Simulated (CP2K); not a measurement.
# revPBE-D3(BJ)/TZV2P-MOLOPT-PBE-GTH (core potential) run of PbTe (SMILES [Te][Pb])

What is the vertical singlet–triplet gap of PbTe at revPBE-D3(BJ)/TZV2P-MOLOPT-PBE-GTH (core potential)? 

The results are computed with CP2K 2026.2.

3 further runs of the same task are left out: 1 that didn't finish, 2 set aside as unsound or not needed.

## 1. The molecule

PbTe: 2 atoms, total charge 0, spin state singlet. As SMILES, `[Te][Pb]`. Geometry: relaxed at PBE0-D4/def2-TZVP.

Bond lengths: Te1–Pb2 2.590 Å.

## 2. The energy at revPBE-D3(BJ)/TZV2P-MOLOPT-PBE-GTH (core potential)

Input file gas.inp:

```
&GLOBAL
  PROJECT_NAME gas
  RUN_TYPE ENERGY
  PRINT_LEVEL MEDIUM
&END GLOBAL

&FORCE_EVAL
  METHOD QS
  &DFT
    BASIS_SET_FILE_NAME BASIS_MOLOPT_UZH
    POTENTIAL_FILE_NAME POTENTIAL_UZH
    &QS
      METHOD GPW
      EPS_DEFAULT 1.0E-10
    &END QS
    &MGRID
      CUTOFF 400
      REL_CUTOFF 50
      NGRIDS 4
    &END MGRID
    &POISSON
      PERIODIC NONE
      POISSON_SOLVER MULTIPOLE
    &END POISSON
    ! SCF settings
    &SCF
      SCF_GUESS ATOMIC
      EPS_SCF 1.0E-06
      MAX_SCF 100
      ADDED_MOS 3
      &DIAGONALIZATION
        ALGORITHM STANDARD
      &END DIAGONALIZATION
      &MIXING
        METHOD BROYDEN_MIXING
        ALPHA 0.4
        NBUFFER 4
      &END MIXING
    &END SCF
    &XC
      &XC_FUNCTIONAL
        &PBE
          PARAMETRIZATION REVPBE
        &END PBE
      &END XC_FUNCTIONAL
      &VDW_POTENTIAL
        POTENTIAL_TYPE PAIR_POTENTIAL
        &PAIR_POTENTIAL
          TYPE DFTD3(BJ)
          PARAMETER_FILE_NAME dftd3.dat
          REFERENCE_FUNCTIONAL revPBE
          R_CUTOFF 15
        &END PAIR_POTENTIAL
      &END VDW_POTENTIAL
    &END XC
    &PRINT
      &MOMENTS
        PERIODIC F
        REFERENCE COM
        MAX_MOMENT 1
      &END MOMENTS
      &MO ON
        ENERGIES T
        OCCUPATION_NUMBERS T
        NDIGITS 6
        &EACH
          QS_SCF 0
        &END EACH
        ADD_LAST NUMERIC
      &END MO
      &HIRSHFELD OFF
      &END HIRSHFELD
    &END PRINT
  &END DFT
  &SUBSYS
    &CELL
      ABC 7 7 9.6
      PERIODIC NONE
    &END CELL
    &COORD
      Te     0.000000     0.000000    -0.008980
      Pb     0.000000     0.000000     2.580890
    &END COORD
    &TOPOLOGY
      &CENTER_COORDINATES
      &END CENTER_COORDINATES
    &END TOPOLOGY
    &KIND Te
      BASIS_SET TZV2P-MOLOPT-PBE-GTH-q6
      POTENTIAL GTH-PBE-q6
    &END KIND
    &KIND Pb
      BASIS_SET TZV2P-MOLOPT-PBE-GTH-q4
      POTENTIAL GTH-PBE-q4
    &END KIND
  &END SUBSYS
&END FORCE_EVAL
```

Command:

```sh
OMP_NUM_THREADS=1 cp2k.psmp gas.inp > gas.out
```

Output, cut to the lines that bear on the results:

```text
CP2K| version string:                                       CP2K version 2026.2
[...]
 GLOBAL| Method name                                                        CP2K
[...]
 GLOBAL| Run type                                                         ENERGY
[...]
 DFT| Spin restricted Kohn-Sham (RKS) calculation                            RKS
 DFT| Multiplicity                                                             1
[...]
 DFT| Charge                                                                   0
[...]
 FUNCTIONAL| PBE:
[...]
 QS| Method:                                                                 GPW
[...]
 QS| Density cutoff [a.u.]:                                                200.0
[...]
 QS| Relative density cutoff [a.u.]:                                        25.0
[...]
                             - Atoms:                                          2
[...]
                             - Spherical basis functions:                     58
[...]
 Number of electrons:                                                         10
[...]
     1 NoMix/Diag. 0.40E+00    0.6     0.57177427       -11.5957847909 -1.16E+01
[...]
    19 Broy./Diag. 0.40E+00    0.7     0.00000022       -11.6817434242  6.69E-08
  *** SCF run converged in    19 steps ***
[...]
  Overlap energy of the core charge distribution:               0.00000005158383
  Self energy of the core charge distribution:                -24.78996145555788
  Core Hamiltonian energy:                                      4.94209970998695
  Hartree energy:                                              10.90397079070976
  Exchange-correlation energy:                                 -2.73460766768898
  Dispersion energy:                                           -0.00324485325148
  Total energy:                                               -11.68174342421781
[...]
                     Mulliken Population Analysis
 #  Atom  Element  Kind  Atomic population                           Net charge
       1     Te       1          6.377790                             -0.377790
       2     Pb       2          3.622210                              0.377790
 # Total charge                             10.000000                 -0.000000
[...]
  Dipole moment [Debye]
    X= -0.1076535E-11 Y= -0.1060466E-11 Z=  0.2825336E+01  Total=      2.8253356
 ENERGY| Total FORCE_EVAL ( QS ) energy [hartree]            -11.681743424217808
[...]
```

Wall time 14 s (1 thread of Arm Neoverse V1, shared host); peak memory 0.68 GiB.

## 3. The triplet

Input file gas.inp:

```
&GLOBAL
    PROJECT_NAME gas
    RUN_TYPE ENERGY
    PRINT_LEVEL MEDIUM
&END
&FORCE_EVAL
    METHOD QS
    &DFT
        BASIS_SET_FILE_NAME BASIS_MOLOPT_UZH
        POTENTIAL_FILE_NAME POTENTIAL_UZH
        MULTIPLICITY 3
        UNRESTRICTED_KOHN_SHAM T
        &QS
            METHOD GPW
            EPS_DEFAULT 1.0E-10
        &END
        &MGRID
            CUTOFF 400
            REL_CUTOFF 50
            NGRIDS 4
        &END
        # cluster boundary conditions
        &POISSON
            PERIODIC NONE
            POISSON_SOLVER MULTIPOLE
        &END
        # SCF settings
        &SCF
            SCF_GUESS ATOMIC
            EPS_SCF 1.0E-06
            MAX_SCF 30
            &OT
                MINIMIZER DIIS
                PRECONDITIONER FULL_SINGLE_INVERSE
            &END
            &OUTER_SCF
                EPS_SCF 1.0E-06
                MAX_SCF 5
            &END
        &END
        &XC
            &XC_FUNCTIONAL
                &PBE
                    PARAMETRIZATION REVPBE
                &END
            &END
            &VDW_POTENTIAL
                POTENTIAL_TYPE PAIR_POTENTIAL
                &PAIR_POTENTIAL
                    TYPE DFTD3(BJ)
                    PARAMETER_FILE_NAME dftd3.dat
                    REFERENCE_FUNCTIONAL revPBE
                    R_CUTOFF 15
                &END
            &END
        &END
        # extra output
        &PRINT
            &MOMENTS
                PERIODIC F
                REFERENCE COM
                MAX_MOMENT 1
            &END
            &MO_CUBES
                NLUMO 5
                NHOMO -1
                WRITE_CUBE F
            &END
            &HIRSHFELD OFF
            &END
        &END
    &END
    &SUBSYS
        # box in angstrom
        &CELL
            ABC 7 7 9.6
            PERIODIC NONE
        &END
        &COORD
            SCALED T
            Te   0.50000000   0.50000000   0.36511094
            Pb   0.50000000   0.50000000   0.63488906
        &END
        &KIND Te
            BASIS_SET TZV2P-MOLOPT-PBE-GTH-q6
            POTENTIAL GTH-PBE-q6
        &END
        &KIND Pb
            BASIS_SET TZV2P-MOLOPT-PBE-GTH-q4
            POTENTIAL GTH-PBE-q4
        &END
    &END
&END
```

Command:

```sh
OMP_NUM_THREADS=1 cp2k.psmp -i gas.inp -o gas.out
```

Output, cut to the lines that bear on the results:

```text
CP2K| version string:                                       CP2K version 2026.2
[...]
 GLOBAL| Method name                                                        CP2K
[...]
 GLOBAL| Run type                                                         ENERGY
[...]
 DFT| Spin unrestricted (spin-polarized) Kohn-Sham calculation               UKS
 DFT| Multiplicity                                                             3
[...]
 DFT| Charge                                                                   0
[...]
 FUNCTIONAL| PBE:
[...]
 QS| Method:                                                                 GPW
[...]
 QS| Density cutoff [a.u.]:                                                200.0
[...]
 QS| Relative density cutoff [a.u.]:                                        25.0
[...]
                             - Atoms:                                          2
[...]
                             - Spherical basis functions:                     58
[...]
 Number of electrons:                                                          6
[...]
     1 OT DIIS     0.80E-01    1.0     0.05889324       -11.1944271863 -1.12E+01
[...]
    11 OT DIIS     0.80E-01    1.0     0.00000091       -11.6077242833 -1.15E-08
  *** SCF run converged in    11 steps ***
[...]
  Overlap energy of the core charge distribution:               0.00000005158386
  Self energy of the core charge distribution:                -24.78996145555788
  Core Hamiltonian energy:                                      5.06977001956273
  Hartree energy:                                              10.87653348245039
  Exchange-correlation energy:                                 -2.76082152809747
  Dispersion energy:                                           -0.00324485325482
  Total energy:                                               -11.60772428331319
[...]
                     Mulliken Population Analysis
 #  Atom  Element  Kind  Atomic population (alpha,beta) Net charge  Spin moment
       1     Te       1         3.622749     2.606386    -0.229135     1.016363
       2     Pb       2         2.377251     1.393614     0.229135     0.983637
 # Total charge and spin        6.000000     4.000000     0.000000     2.000000
[...]
  Dipole moment [Debye]
    X= -0.2337506E-04 Y=  0.2973116E-04 Z=  0.5349193E+00  Total=      0.5349193
[...]
 HOMO - LUMO gap [eV] :    0.638002
 ENERGY| Total FORCE_EVAL ( QS ) energy [hartree]            -11.607724283313186
[...]
```

Wall time 1.8 min (1 thread of Arm Neoverse V1, shared host); peak memory 0.6 GiB.

## 4. Outcome

Level: revPBE-D3(BJ)/TZV2P-MOLOPT-PBE-GTH (core potential).

| quantity | value |
| --- | --- |
| singlet: total energy | -11.68174 Eh |
| singlet: dipole moment | 2.83 D |
| singlet: HOMO energy | -5.19 eV |
| singlet: LUMO energy | -2.73 eV |
| singlet: HOMO–LUMO gap | 2.46 eV |
| singlet: dispersion energy | -8.52 kJ/mol |
| triplet: total energy | -11.60772 Eh |
| triplet: dipole moment | 0.53 D |
| triplet: HOMO energy (highest over α and β) | -3.19 eV |
| triplet: dispersion energy | -8.52 kJ/mol |
| triplet: ⟨S²⟩ | 2.006 |
| vertical energy of the triplet above the singlet | 2.014 eV |

In words: At this shape the triplet lies 2.01 eV (46 kcal/mol) above the singlet.
